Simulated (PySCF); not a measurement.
# C6H8O2: runs on many settings, part 2 of 2

PySCF 2.14.0. Atoms count from 0.

## (6) Indirect couplings: KT3/def2-SVP in water

Job settings and geometry (Å):

```
{"job": {"kind": "j", "xc": "KT3", "basis": "def2-SVP", "solvent": "water", "grid": 4}, "charge": 0, "multiplicity": 1}
C      3.785554     0.275471     0.510467
C      2.725196    -0.153002    -0.148905
O      1.457927     0.155605     0.273171
C      0.403977    -0.311149    -0.440017
O      0.513815    -0.988189    -1.432109
C     -0.854840     0.126856     0.172860
C     -2.033360    -0.207476    -0.348462
C     -3.349989     0.191613     0.205045
H      4.775070     0.031052     0.175255
H      3.686984     0.877285     1.396308
H      2.768695    -0.760769    -1.044389
H     -0.762567     0.731337     1.062601
H     -2.044464    -0.816730    -1.243637
H     -3.234950     0.798937     1.099163
H     -3.910520     0.754012    -0.541177
H     -3.934128    -0.695909     0.446703
```

Level: KT3/def2-SVP indirect spin-spin coupling, non-relativistic, IEF-PCM water.

What it wrote:

```text
coarse grid: 13648 points
cycle   1  E = -389.0953584477  dE =  1.071e+00  |g| = 1.020e+00  |ddm| = 4.343e+00
cycle   2  E = -388.3857153155  dE =  7.096e-01  |g| = 2.061e+00  |ddm| = 3.227e+00
cycle   3  E = -389.2597721389  dE = -8.741e-01  |g| = 4.818e-01  |ddm| = 2.615e+00
cycle   4  E = -389.3085519684  dE = -4.878e-02  |g| = 1.289e-01  |ddm| = 5.253e-01
cycle   5  E = -389.3110206571  dE = -2.469e-03  |g| = 5.804e-02  |ddm| = 1.397e-01
cycle   6  E = -389.3117762374  dE = -7.556e-04  |g| = 1.294e-02  |ddm| = 6.018e-02
cycle   7  E = -389.3118123255  dE = -3.609e-05  |g| = 5.738e-03  |ddm| = 1.910e-02
cycle   8  E = -389.3118207532  dE = -8.428e-06  |g| = 1.583e-03  |ddm| = 6.552e-03
final grid: 353832 points
cycle   9  E = -389.3752717807  dE = -9.229e-05  |g| = 1.860e-02  |ddm| = 7.390e-02
cycle  10  E = -389.3751213133  dE =  1.505e-04  |g| = 3.343e-02  |ddm| = 4.915e-02
cycle  11  E = -389.3753335295  dE = -2.122e-04  |g| = 4.272e-03  |ddm| = 3.362e-02
cycle  12  E = -389.3753375029  dE = -3.973e-06  |g| = 1.323e-03  |ddm| = 4.486e-03
cycle  13  E = -389.3753378371  dE = -3.342e-07  |g| = 2.609e-04  |ddm| = 1.270e-03
cycle  14  E = -389.3753378476  dE = -1.053e-08  |g| = 1.309e-04  |ddm| = 3.399e-04
cycle  15  E = -389.3753378523  dE = -4.698e-09  |g| = 2.191e-05  |ddm| = 1.460e-04
cycle  16  E = -389.3753378524  dE = -1.235e-10  |g| = 8.526e-06  |ddm| = 3.141e-05
converged SCF energy = -389.3753378524

Indirect spin-spin couplings (Hz)
  i      j    bonds     total        FC       PSO       DSO        SD
  0 C    1 C    1    199.012   206.282    -7.453     0.182         -
  0 C    2 O    2    -15.859   -16.628     0.752     0.017         -
  0 C    3 C    3      7.559     7.238     0.415    -0.093         -
  0 C    4 O    4     -0.490    -0.476    -0.056     0.042         -
  0 C    5 C    4     -1.144    -1.125     0.036    -0.056         -
  0 C    6 C    5      0.759     0.828    -0.017    -0.052         -
  0 C    7 C    6     -0.185    -0.167     0.016    -0.034         -
  0 C    8 H    1    234.294   233.389     0.283     0.621         -
  0 C    9 H    1    218.996   217.992     0.340     0.664         -
  0 C   10 H    2      4.379     5.625    -0.707    -0.539         -
  0 C   12 H    6     -0.364    -0.278     0.116    -0.202         -
  0 C   14 H    7      0.368     0.416     0.087    -0.136         -
  0 C   15 H    7      0.369     0.417     0.087    -0.135         -
  1 C    2 O    1     24.867    22.424     2.597    -0.154         -
  1 C    3 C    2     -4.162    -3.946    -0.209    -0.008         -
  1 C    4 O    3     -4.339    -4.595     0.265    -0.009         -
  1 C    5 C    3      4.535     4.473     0.143    -0.080         -
  1 C    6 C    4      1.053     1.074     0.045    -0.065         -
  1 C    7 C    5      0.414     0.432     0.027    -0.045         -
  1 C    8 H    2      5.899     7.472    -1.132    -0.440         -
  1 C    9 H    2    -12.795   -11.119    -1.223    -0.454         -
  1 C   10 H    1    250.135   249.366    -0.328     1.097         -
  1 C   14 H    6     -0.434    -0.371     0.104    -0.167         -
  1 C   15 H    6     -0.435    -0.372     0.104    -0.167         -
  2 O    3 C    1     38.641    34.047     4.788    -0.194         -
  2 O    5 C    2    -38.536   -38.761     0.253    -0.028         -
  2 O    6 C    3     -7.303    -6.775    -0.565     0.036         -
  2 O    7 C    4     -0.854    -0.796    -0.080     0.022         -
  2 O    8 H    3    -14.153   -14.476     0.050     0.273         -
  2 O    9 H    3     -4.273    -4.514     0.295    -0.053         -
  2 O   10 H    2     -1.921    -2.073     0.022     0.130         -
  2 O   11 H    3     -0.314    -0.312     0.163    -0.166         -
  2 O   12 H    4      0.632     0.576    -0.099     0.156         -
  2 O   14 H    5     -0.374    -0.403    -0.068     0.097         -
  2 O   15 H    5     -0.373    -0.402    -0.068     0.097         -
  3 C    4 O    1     15.525     5.494    10.166    -0.135         -
  3 C    5 C    1    155.327   157.253    -2.277     0.351         -
  3 C    6 C    2     -1.074    -1.264     0.157     0.034         -
  3 C    7 C    3     12.070    11.970     0.140    -0.040         -
  3 C    8 H    4      0.344     0.425     0.251    -0.332         -
  3 C    9 H    4     -1.127    -1.084     0.238    -0.281         -
  3 C   10 H    3      4.277     4.616    -0.473     0.134         -
  3 C   11 H    2     -1.583    -1.272    -0.347     0.036         -
  3 C   12 H    3      8.037     8.113    -0.274     0.199         -
  3 C   13 H    4     -0.362    -0.375     0.133    -0.120         -
  3 C   14 H    4     -2.474    -2.418     0.108    -0.165         -
  3 C   15 H    4     -2.493    -2.436     0.108    -0.165         -
  4 O    5 C    2     -3.063    -3.537     0.444     0.030         -
  4 O    6 C    3     -4.490    -4.536     0.047    -0.000         -
  4 O    7 C    4      0.858     0.851    -0.021     0.029         -
  4 O    9 H    5     -0.227    -0.366    -0.038     0.177         -
  4 O   10 H    4      0.915     0.826     0.333    -0.244         -
  4 O   11 H    3     -2.763    -3.173     0.078     0.332         -
  4 O   12 H    4      1.090     1.130     0.133    -0.173         -
  4 O   13 H    5     -0.233    -0.298    -0.072     0.137         -
  4 O   14 H    5     -1.531    -1.573    -0.047     0.090         -
  4 O   15 H    5     -1.534    -1.577    -0.047     0.090         -
  5 C    6 C    1    170.476   178.119    -7.855     0.212         -
  5 C    7 C    2      0.733     1.076    -0.310    -0.033         -
  5 C    8 H    5      1.283     1.362     0.165    -0.244         -
  5 C    9 H    5      0.835     0.871     0.063    -0.099         -
  5 C   10 H    4     -0.631    -0.521     0.198    -0.308         -
  5 C   11 H    1    231.059   229.993     0.025     1.041         -
  5 C   12 H    2     -6.874    -5.237    -1.310    -0.328         -
  5 C   13 H    3      6.668     6.907    -0.333     0.093         -
  5 C   14 H    3     10.988    11.185     0.138    -0.335         -
  5 C   15 H    3     10.964    11.161     0.138    -0.335         -
  6 C    7 C    1     91.071    92.505    -1.613     0.180         -
  6 C    8 H    6     -0.298    -0.214     0.110    -0.195         -
  6 C    9 H    6     -0.364    -0.299     0.088    -0.152         -
  6 C   11 H    2     -6.524    -4.866    -1.234    -0.424         -
  6 C   12 H    1    221.695   221.211    -0.415     0.899         -
  6 C   13 H    2     -8.197    -7.726    -0.262    -0.210         -
  6 C   14 H    2    -13.187   -13.058     0.040    -0.169         -
  6 C   15 H    2    -13.211   -13.083     0.040    -0.168         -
  7 C   11 H    3      7.413     7.530    -0.093    -0.024         -
  7 C   12 H    2      1.594     1.888     0.028    -0.322         -
  7 C   13 H    1    175.758   174.368     0.762     0.628         -
  7 C   14 H    1    173.054   171.594     0.850     0.610         -
  7 C   15 H    1    172.992   171.532     0.850     0.610         -
  8 H    9 H    2     -6.266    -5.444     2.852    -3.674         -
  8 H   10 H    3      5.582     5.991     0.227    -0.636         -
  8 H   11 H    6     -0.395    -0.096     0.575    -0.874         -
  8 H   13 H    8     -0.163     0.003     0.316    -0.481         -
  8 H   14 H    8     -0.349    -0.170     0.353    -0.532         -
  8 H   15 H    8     -0.350    -0.171     0.353    -0.532         -
  9 H   10 H    3     10.861    12.341     1.761    -3.241         -
  9 H   14 H    8     -0.302    -0.164     0.269    -0.408         -
  9 H   15 H    8     -0.303    -0.164     0.269    -0.407         -
 10 H   11 H    5     -0.424     0.029     0.975    -1.428         -
 10 H   12 H    6     -0.203    -0.024     0.361    -0.541         -
 10 H   13 H    7     -0.219    -0.002     0.466    -0.683         -
 11 H   12 H    3     12.575    14.057     1.625    -3.107         -
 11 H   14 H    4     -3.296    -2.919     0.759    -1.136         -
 11 H   15 H    4     -3.299    -2.922     0.758    -1.135         -
 12 H   13 H    3     10.041    11.083     1.867    -2.909         -
 12 H   14 H    3      3.598     3.751     0.532    -0.685         -
 12 H   15 H    3      3.593     3.747     0.532    -0.686         -
 13 H   14 H    2    -13.252   -12.643     2.201    -2.810         -
 13 H   15 H    2    -13.258   -12.649     2.201    -2.810         -
 14 H   15 H    2    -20.198   -19.692     2.202    -2.709         -
```

It took 27 s on 1 thread of Arm Neoverse V1, shared host.

The basis is not made for couplings: without tight functions at the nuclei these values are rough.

Couplings of 1 Hz or more, nine at most for each number of bonds, with means over like pairs (isotopes 13C, 1H, 17O):

```tsv
pair	bonds	J (Hz)	Fermi contact (Hz)	dihedral (°)
C1–H10	1	250.1	249.4	–
C0–H8	1	234.3	233.4	–
C5–H11	1	231.1	230.0	–
C6–H12	1	221.7	221.2	–
C0–H9	1	219.0	218.0	–
C0–C1	1	199.0	206.3	–
C7–H13	1	173.9	172.5	–
C5–C6	1	170.5	178.1	–
C3–C5	1	155.3	157.3	–
O2–C5	2	-38.5	-38.8	–
C0–O2	2	-15.9	-16.6	–
H13–H14	2	-15.6	-15.0	–
C1–H9	2	-12.8	-11.1	–
C6–H13	2	-11.5	-11.3	–
C5–H12	2	-6.9	-5.2	–
C6–H11	2	-6.5	-4.9	–
H8–H9	2	-6.3	-5.4	–
C1–H8	2	5.9	7.5	–
O2–H8	3	-14.2	-14.5	-180
H11–H12	3	12.6	14.1	180
C3–C7	3	12.1	12.0	-180
H9–H10	3	10.9	12.3	-180
C5–H13	3	9.5	9.8	–
C3–H12	3	8.0	8.1	0
C0–C3	3	7.6	7.2	-180
C7–H11	3	7.4	7.5	0
O2–C6	3	-7.3	-6.8	-180
H11–H14	4	-2.2	-1.9	–
C3–H13	4	-1.8	-1.7	–
C0–C5	4	-1.1	-1.1	–
C3–H9	4	-1.1	-1.1	–
O4–H12	4	1.1	1.1	–
C1–C6	4	1.1	1.1	–
```

The spin-dipole term was not solved, so all couplings lack that part.

The response was solved for the nuclei of C, H alone, so couplings that need other nuclei can be missing.

Quadrupole couplings from the field gradients of the same density:

```tsv
atom	isotope	eQq/h (MHz)	η
O2	17O	-9.132	0.18
O4	17O	8.461	0.14
```

Shifts (PBE0/pcSseg-1, unscaled) and these couplings together give the proton spectrum at 600 MHz below.

1H NMR δ 7.98 (dd, J = 10.9, 5.6 Hz, 1H), 7.56 (dq, J = 12.6, 5.7 Hz, 1H), 6.02 (dq, J = 12.6, 2.2 Hz, 1H), 5.11 (dd, J = 10.9, 6.3 Hz, 1H), 4.83 (t, J = 5.9 Hz, 1H), 2.13 (dd, J = 5.7, 2.2 Hz, 3H).

## (7) Run by run: NMR shifts

Shifts (ppm) of some atoms, chosen among heavy atoms and hydrogens apart, means over like atoms, with basis size and wall time:

```tsv
run	C3	C1	C0	H11	H13	O4	O2	functions	time
PBE0/pcSseg-1	168.2	149.5	101.4	6.02	2.13	395.4	261.7	176	21 s
PBE0/pcseg-1	167.1	147.7	100.0	5.96	2.19	370.6	249.4	152	21 s
```

## (8) Results

What follows sums up all 2 parts.

| quantity | value |
| --- | --- |
| 13C shifts against TMS (PBE0/pcSseg-1) | 168.2, 158.9, 149.5, 128.4, 101.4, 22.5 ppm |
| 1H shifts against TMS (PBE0/pcSseg-1, means over atoms taken as alike) | 7.98, 7.56, 6.02, 5.11, 4.83, 2.13 ppm |
| 17O shifts against H2O (PBE0/pcSseg-1) | 395.4, 261.7 ppm |
| lowest singlet (PBE0/def2-SVPD) | 4.94 eV (251 nm), f = 0.000 |
| brightest single state of those computed | state 3, 5.97 eV, f = 0.407 |
| lowest triplet | 3.71 eV |
| largest coupling of the table (KT3/def2-SVP) | 1J(C,H) C1–H10, 250.1 Hz |
| range of the shift of O4 | 370.6 to 395.4 ppm |
| property runs in this session | 5, of which 1 failed and 0 gave unsound results |

In words: Single values in the summary come from the first run of each kind that ended normally (PBE0/pcSseg-1; PBE0/def2-SVPD; KT3/def2-SVP), which need not be the best level. The most deshielded hydrogen is H10 (hydrogen on an alkene carbon bearing oxygen), at 7.98 ppm: olefinic region. At PBE0/pcSseg-1: The widest tensor belongs to O4: span 648 ppm, with a paramagnetic part of -463 ppm. The first singlet state (HOMO−2→LUMO 0.97) lies at 4.94 eV and is dark; of the 6 states computed, the strongest absorption comes from state 3 at 5.97 eV (the last state computed is bright too, and its partners may lie past the list). The lowest triplet lies 1.23 eV below the lowest singlet (triplets in Tamm-Dancoff, singlets in full TDDFT). In the run at KT3/def2-SVP, the largest coupling of the table is C1–H10, 250.1 Hz, of which the Fermi-contact term gives 249.4 Hz. Couplings across rotatable bonds belong to this one conformer; where others are populated, the observed values are averages. Across the 2 runs the shift of O4 moves most, between 370.6 (PBE0/pcseg-1) and 395.4 ppm (PBE0/pcSseg-1). Couplings from bases without tight functions are rough.
